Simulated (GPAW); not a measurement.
Runs of GPAW 26.7.0 on SiF. The structure is trigonal, space group R-3m (No. 166). The conventional cell has a = 2.677 Å, b = 2.677 Å, c = 11.695 Å, α = 90.00°, β = 90.00°, γ = 120.00°. Around Si (site symmetry -3m) lie 6 F at 2.49 Å and 6 Si at 2.68 Å. F (site symmetry -3m) is surrounded by 6 Si at 2.49 Å and 6 F at 2.68 Å. The cell was built by a generator and needn't be a form met in nature.

| task | level | potentials or basis | cell | k mesh | optimizer | fmax | max steps | convergence | data set | mesh quality | gap on the mesh (eV) | pressure (GPa) | relaxed volume (Å³/atom) |
| --- | --- | --- | --- | --- | --- | --- | --- | --- | --- | --- | --- | --- | --- |
| relaxation of cell and atoms | RPBE+D3 | the program's PAW data sets (release 1.2.1) made for this functional, pw | relaxed | 7 × 7 × 7 | BFGS | 0.02 eV/Å | 60 | density=1e-05 forces=0.0001 | - | coarse | none | -0.1 | 11.90 |
| single point | PBE | GPAW PAW data sets (gpaw-data 1.2.1), newer versions, pw | as given | 12 × 12 × 12 | - | - | - | - | F v2 | not flagged | none | (a) | - |
| single point | PBE | JTH PAW 2.0, PBE, pw | as given | 12 × 12 × 12 | - | - | - | - | F jth, Si jth | not flagged | none | (b) | - |
| relaxation of cell and atoms | RPBE+D3(BJ)+ATM | the program's PAW data sets (release 1.2.1) made for this functional, pw | relaxed | 7 × 7 × 7 | BFGS | 0.02 eV/Å | 60 | density=1e-05 forces=0.0001 | - | coarse | none | 0.0 | 10.88 |
| single point | PBE | GPAW PAW data sets (gpaw-data 1.2.1), pw | as given | 12 × 12 × 12 | - | - | - | - | - | not flagged | none | -0.7 | - |

Alike in all rows: no spin polarisation; cutoff (eV) 800; smearing fermi-dirac 0.05 eV.

Fill in the values left out.

(a) 0.1; (b) -0.5.

Caveats: some runs use coarse meshes; an odd number of electrons without spin polarisation forces a metal; a magnetic or distorted state may lie lower; the real-space grid changes only in steps as the cell moves (some runs); pairwise dispersion overbinds metals, which lowers pressure and volume (some runs); the program truncates these outside data sets (some runs).

A k mesh can miss the band edges.

A gap of «none» marks a metal or a gap under the smearing width.

Not every run made on this cell is shown here.

Cost: 5 timed runs behind this (inputs of 2 atoms) took 87 s to 2.4 min of wall time each (median 96 s), on one thread of Arm Neoverse V1 or Arm Neoverse V2. Among them: PBE single point (3 runs), 87 s to 2.2 min each; RPBE+D3 cell relaxation, 96 s. Each time covers all that its run computed. The hosts were shared with other jobs.
